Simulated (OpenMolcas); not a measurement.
**A workflow on C3H10Si (trimethylsilane)**

Wanted: a series of 14 runs (UHF/ANO-R1, CASSCF(10,10)/ANO-R1, CASPT2(10,10)/ANO-R1) of C3H10Si. The setting varied is the number of roots. 

Program for the calculation: OpenMolcas 26.06.

### 1 The structure to begin with

The species is C3H10Si (14 atoms), meant as a singlet with charge 0. As SMILES, `C[SiH](C)C`. Geometry: relaxed at PBE0-D4/def2-TZVP.

Bond lengths: C1–Si2 1.874 Å, Si2–C3 1.874 Å, Si2–C4 1.874 Å, C1–H5 1.093 Å, C1–H6 1.093 Å, C1–H7 1.094 Å, Si2–H8 1.494 Å, C3–H9 1.094 Å, C3–H10 1.093 Å, C3–H11 1.093 Å, C4–H12 1.093 Å, C4–H13 1.094 Å, C4–H14 1.093 Å. Some angles: C1–Si2–C3 110.3°, C1–Si2–C4 110.3°, C3–Si2–C4 110.3°, C1–Si2–H8 108.6°, C3–Si2–H8 108.6°, C4–Si2–H8 108.6°, Si2–C1–H5 111.2°, Si2–C1–H6 111.1°, Si2–C1–H7 110.9°, Si2–C3–H9 110.9°.

### 2 A single-point energy at UHF/ANO-R1 (sfX2C, RICD fitting, scramble 0.25) (run 1)

Contents of struct.xyz:

```xyz
14

C     -0.956800     1.082600    -1.038400
Si    -0.338800    -0.014600     0.348900
C      1.239400     0.684100     1.077800
C     -0.051300    -1.756700    -0.277600
H     -1.888100     0.697200    -1.460900
H     -1.145900     2.098700    -0.683100
H     -0.221600     1.141300    -1.845900
H     -1.379500    -0.059300     1.420400
H      2.029000     0.733500     0.322800
H      1.601800     0.063500     1.901200
H      1.081800     1.694100     1.464300
H     -0.968800    -2.184000    -0.689800
H      0.706900    -1.767300    -1.065700
H      0.291900    -2.413100     0.526000
```

Contents of step1.inp:

```
* C3H10Si Hartree-Fock
>>> EXPORT MOLCAS_PRINT=2

&GATEWAY
  COORD
  struct.xyz
  BASIS
  ANO-R1
  GROUP
  NoSym
  RICD

&SEWARD

&SCF
  UHF
  SCRAMBLE
  0.25
  PRORBITALS
  1 1
```

Started as:

```bash
$ export MOLCAS_MEM=1860
$ pymolcas step1.inp > step1.log
```

Standard output:

```text
--- Start Module: gateway ---
[...]
--- Stop Module: gateway /rc=_RC_ALL_IS_WELL_ ---
--- Start Module: seward ---
[...]
      Basis functions          110
--- Stop Module: seward /rc=_RC_ALL_IS_WELL_ ---
[...]
--- Start Module: scf ---
[...]
       Convergence after  12 Iterations
[...]
::    Total SCF energy                               -409.0820603144
[...]
      Total spin, S                                     0.0000000000
[...]
      Total electronic charge=   42.000000
      Total            charge=   -0.000000
[...]
      Dipole Moment (debye):
      Origin of the operator (angstrom)=   -0.0891   -0.0038    0.0917
                   X=  3.7704E-01               Y=  1.5787E-02               Z= -3.8780E-01           Total=  5.4111E-01
      Quadrupole Moment (debye*angstrom):
[...]
--- Stop Module: scf /rc=_RC_ALL_IS_WELL_ ---
[...]
```

It took 12 s on 1 thread of Arm Neoverse V1, shared host; peak memory 0.083 GiB.

### 3 The energy at CASSCF(10,10)/ANO-R1 (sfX2C, RICD fitting) (run 2)

struct.xyz is that of step 2.

Contents of step2.input:

```
&GATEWAY
  Coord=struct.xyz
  Basis=ANO-R1
  Group=NoSym
  RICD

&SEWARD

&RASSCF
  FileOrb=$CurrDir/step1.UnaOrb
  Spin=1
  Nactel=10 0 0
  Inactive=16
  Ras2=10
  OrbListing=Nothing
  OrbAppear=Compact
```

Started as:

```bash
$ export MOLCAS_MEM=1860
$ pymolcas step2.input > step2.log
```

Standard output:

```text
--- Start Module: gateway ---
[...]
--- Stop Module: gateway /rc=_RC_ALL_IS_WELL_ ---
--- Start Module: seward ---
[...]
      Basis functions          110
--- Stop Module: seward /rc=_RC_ALL_IS_WELL_ ---
[...]
--- Start Module: rasscf ---
[...]
      Number of active orbitals                 10
[...]
      Spin quantum number                      0.0
[...]
      Active orbitals                           10
[...]
      Number of CSFs                         19404
[...]
      Number of root(s) required                 1
[...]
      Convergence after 26 iterations
[...]
      printout of CI-coefficients larger than  0.05 for root  1
      energy=    -409.169476
      conf/sym  1111111111     Coeff  Weight
             1  2222200000   0.97718 0.95488
      Natural orbitals and occupation numbers for root  1
      sym 1:   1.982812   1.984989   1.979737   1.978502   1.981848   0.019352   0.020903   0.019108   0.014602   0.018148
      ************************************************************************************************************************
      *                                                    Final results                                                     *
[...]
::    RASSCF root number  1 Total energy:   -409.16947648
[...]
      Total electronic charge=   42.000000
      Total            charge=   -0.000000
[...]
      Dipole Moment (debye):
      Origin of the operator (angstrom)=   -0.0891   -0.0038    0.0917
                   X=  4.0579E-01               Y=  8.7506E-02               Z= -3.7796E-01           Total=  5.6140E-01
      Quadrupole Moment (debye*angstrom):
[...]
--- Stop Module: rasscf /rc=_RC_ALL_IS_WELL_ ---
[...]
```

It took 24 s on 1 thread of Arm Neoverse V1, shared host; peak memory 0.084 GiB.

Runs 3 to 11 aren't shown in full; the table further down has their settings and results.

### 4 The distorted shape: the energy at CASPT2(10,10)/ANO-R1 (sfX2C, RICD fitting, ipea shift 0.25 Eh, pt2 variant SS) (run 12)

Contents of step12.input:

```
* C3H10Si CASPT2

&GATEWAY
 Coord
 14
 angstrom
 C       -1.114615       1.012732      -1.111288
 Si      -0.496615      -0.084468       0.276012
 C        1.239400       0.684100       1.077800
 C       -0.209115      -1.826568      -0.350488
 H       -2.045915       0.627332      -1.533788
 H       -1.303715       2.028832      -0.755988
 H       -0.379415       1.071432      -1.918788
 H       -1.537315      -0.129168       1.347512
 H        2.029000       0.733500       0.322800
 H        1.601800       0.063500       1.901200
 H        1.081800       1.694100       1.464300
 H       -1.126615      -2.253868      -0.762688
 H        0.549085      -1.837168      -1.138588
 H        0.134085      -2.482968       0.453112
 Basis=ANO-R1
 Group=NoSym
 RICD

&SEWARD

&RASSCF
 FileOrb=$CurrDir/step2.RasOrb
 Spin=1
 Nactel=10 0 0
 Inactive=16
 Ras2=10
 OrbListing=Nothing
 OrbAppear=Compact

&CASPT2
 Imaginary=0.2
```

Started as:

```bash
$ export MOLCAS_MEM=1860
$ pymolcas step12.input > step12.log
```

Standard output:

```text
--- Start Module: gateway ---
[...]
--- Stop Module: gateway /rc=_RC_ALL_IS_WELL_ ---
[...]
      Basis functions          110
[...]
--- Start Module: rasscf ---
[...]
      Number of active orbitals                 10
[...]
      Spin quantum number                      0.0
[...]
      Active orbitals                           10
[...]
      Number of CSFs                         19404
[...]
      Number of root(s) required                 1
[...]
      Convergence after 12 iterations
[...]
      printout of CI-coefficients larger than  0.05 for root  1
      energy=    -409.164693
      conf/sym  1111111111     Coeff  Weight
             1  2222200000   0.97491 0.95045
           116  2220200002  -0.05043 0.00254
           162  2202220000  -0.05008 0.00251
           209  2022202000  -0.08172 0.00668
      Natural orbitals and occupation numbers for root  1
      sym 1:   1.983322   1.973219   1.979534   1.980907   1.981695   0.019375   0.027297   0.019199   0.016656   0.018796
      ************************************************************************************************************************
      *                                                    Final results                                                     *
[...]
::    RASSCF root number  1 Total energy:   -409.16469317
[...]
      Total electronic charge=   42.000000
      Total            charge=   -0.000000
[...]
      Dipole Moment (debye):
      Origin of the operator (angstrom)=   -0.2148   -0.0595    0.0336
                   X=  9.6257E-02               Y= -5.9300E-02               Z= -5.5382E-01           Total=  5.6524E-01
      Quadrupole Moment (debye*angstrom):
[...]
      E2 (Variational):          -0.5167523763
      Total energy:            -409.6814455448
[...]
      Reference weight:           0.85039
[...]
::    CASPT2 Root  1     Total energy:   -409.68144554
[...]
```

It took 27 s on 1 thread of Arm Neoverse V1, shared host; peak memory 0.09 GiB.

Run 13 isn't shown in full; the table further down has it.

### 5 The distorted shape: the energy at CASPT2(10,10)/ANO-R1 (sfX2C, RICD fitting, ipea shift 0.25 Eh, pt2 variant SS) (run 14)

Contents of step14.inp:

```
* C3H10Si CASPT2
&GATEWAY
Coord
14
angstrom
C       -1.114615       1.012732      -1.111288
Si      -0.496615      -0.084468       0.276012
C        1.239400       0.684100       1.077800
C       -0.209115      -1.826568      -0.350488
H       -2.045915       0.627332      -1.533788
H       -1.303715       2.028832      -0.755988
H       -0.379415       1.071432      -1.918788
H       -1.537315      -0.129168       1.347512
H        2.029000       0.733500       0.322800
H        1.601800       0.063500       1.901200
H        1.081800       1.694100       1.464300
H       -1.126615      -2.253868      -0.762688
H        0.549085      -1.837168      -1.138588
H        0.134085      -2.482968       0.453112
Basis = ANO-R1
Group = NoSym
RICD
&SEWARD
&RASSCF
FileOrb = $CurrDir/step2.RasOrb
Spin = 1
Nactel = 10 0 0
Inactive = 16
Ras2 = 10
OrbListing = Nothing
OrbAppear = Compact
&CASPT2
Imaginary = 0.2
```

Started as:

```bash
$ export MOLCAS_MEM=1860
$ pymolcas step14.inp > step14.log
```

Standard output:

```text
--- Start Module: gateway ---
[...]
--- Stop Module: gateway /rc=_RC_ALL_IS_WELL_ ---
[...]
      Basis functions          110
[...]
--- Start Module: rasscf ---
[...]
      Number of active orbitals                 10
[...]
      Spin quantum number                      0.0
[...]
      Active orbitals                           10
[...]
      Number of CSFs                         19404
[...]
      Number of root(s) required                 1
[...]
      Convergence after 12 iterations
[...]
      printout of CI-coefficients larger than  0.05 for root  1
      energy=    -409.164693
      conf/sym  1111111111     Coeff  Weight
             1  2222200000   0.97491 0.95045
           116  2220200002  -0.05043 0.00254
           162  2202220000  -0.05008 0.00251
           209  2022202000  -0.08172 0.00668
      Natural orbitals and occupation numbers for root  1
      sym 1:   1.983322   1.973219   1.979534   1.980907   1.981695   0.019375   0.027297   0.019199   0.016656   0.018796
      ************************************************************************************************************************
      *                                                    Final results                                                     *
[...]
::    RASSCF root number  1 Total energy:   -409.16469317
[...]
      Total electronic charge=   42.000000
      Total            charge=   -0.000000
[...]
      Dipole Moment (debye):
      Origin of the operator (angstrom)=   -0.2148   -0.0595    0.0336
                   X=  9.6257E-02               Y= -5.9300E-02               Z= -5.5382E-01           Total=  5.6524E-01
      Quadrupole Moment (debye*angstrom):
[...]
      E2 (Variational):          -0.5167523763
      Total energy:            -409.6814455448
[...]
      Reference weight:           0.85039
[...]
::    CASPT2 Root  1     Total energy:   -409.68144554
[...]
```

It took 27 s on 1 thread of Arm Neoverse V1, shared host; peak memory 0.09 GiB.

### 6 Overview of the runs

```tsv
run	level	number of roots	scramble	partner	energy (Eh)	dipole moment (D) of the reference	wall time
1	UHF/ANO-R1 (sfX2C, RICD fitting, scramble 0.25)	–	0.25	base	-409.082060	0.54	12 s
2	CASSCF(10,10)/ANO-R1 (sfX2C, RICD fitting)	1	–	base	-409.169476	0.56	24 s
3	CASPT2(10,10)/ANO-R1 (sfX2C, RICD fitting, ipea shift 0.25 Eh, pt2 variant SS)	1	–	base	-409.690086	0.56	30 s
4	CASPT2(10,10)/ANO-R1 (sfX2C, RICD fitting, ipea shift 0.25 Eh, pt2 variant SS)	1	–	Si2–C3 2.06 Å	-409.681446	0.57	31 s
5	CASPT2(10,10)/ANO-R1 (sfX2C, RICD fitting, ipea shift 0.25 Eh, pt2 variant MS, 2 states averaged)	2	–	base	-409.690020	0.78	92 s
6	CASPT2(10,10)/ANO-R1 (sfX2C, RICD fitting, ipea shift 0.25 Eh, pt2 variant SS)	1	–	Si2–C3 2.06 Å	-409.681446	0.57	30 s
7	CASPT2(10,10)/ANO-R1 (sfX2C, RICD fitting, ipea shift 0.25 Eh, pt2 variant MS, 3 states averaged)	3	–	base	-409.687158	1.27	1.7 min
8	CASPT2(10,10)/ANO-R1 (sfX2C, RICD fitting, ipea shift 0.25 Eh, pt2 variant SS)	1	–	Si2–C3 2.06 Å	-409.681446	0.57	29 s
9	CASPT2(10,10)/ANO-R1 (sfX2C, RICD fitting, ipea shift 0.25 Eh, pt2 variant MS, 4 states averaged)	4	–	base	-409.686758	0.70	3.2 min
10	CASPT2(10,10)/ANO-R1 (sfX2C, RICD fitting, ipea shift 0.25 Eh, pt2 variant SS)	1	–	Si2–C3 2.06 Å	-409.681446	0.57	29 s
11	CASPT2(10,10)/ANO-R1 (sfX2C, RICD fitting, ipea shift 0.25 Eh, pt2 variant MS, 6 states averaged)	6	–	base	-409.687382	0.78	4.6 min
12	CASPT2(10,10)/ANO-R1 (sfX2C, RICD fitting, ipea shift 0.25 Eh, pt2 variant SS)	1	–	Si2–C3 2.06 Å	-409.681446	0.57	27 s
13	CASPT2(10,10)/ANO-R1 (sfX2C, RICD fitting, ipea shift 0.25 Eh, pt2 variant MS, 8 states averaged)	8	–	base	-409.686271	0.81	7 min
14	CASPT2(10,10)/ANO-R1 (sfX2C, RICD fitting, ipea shift 0.25 Eh, pt2 variant SS)	1	–	Si2–C3 2.06 Å	-409.681446	0.57	27 s
```

### 7 Summary of results

| quantity | value |
| --- | --- |
| distorted shape, run 14: total energy | -409.68145 Eh |
| distorted shape, run 14: dipole moment (CASSCF density) | 0.57 D |
| energy change with the Si2–C3 bond stretched from 1.874 to 2.061 Å | 0.235 eV |

With the Si2–C3 bond stretched from 1.874 to 2.061 Å the energy rises by 0.24 eV (22.7 kJ/mol). The first shape isn't relaxed at this level, so the change isn't measured from a minimum. Below the UHF energy at the same shape and in the same basis (ANO-R1): CASSCF(10,10) -87.4 mEh; CASPT2(10,10) -608.0 mEh. Active-space methods hold only the correlation inside their space unless a perturbation or CI step follows. All runs together took 22 min, the longest 7 min.
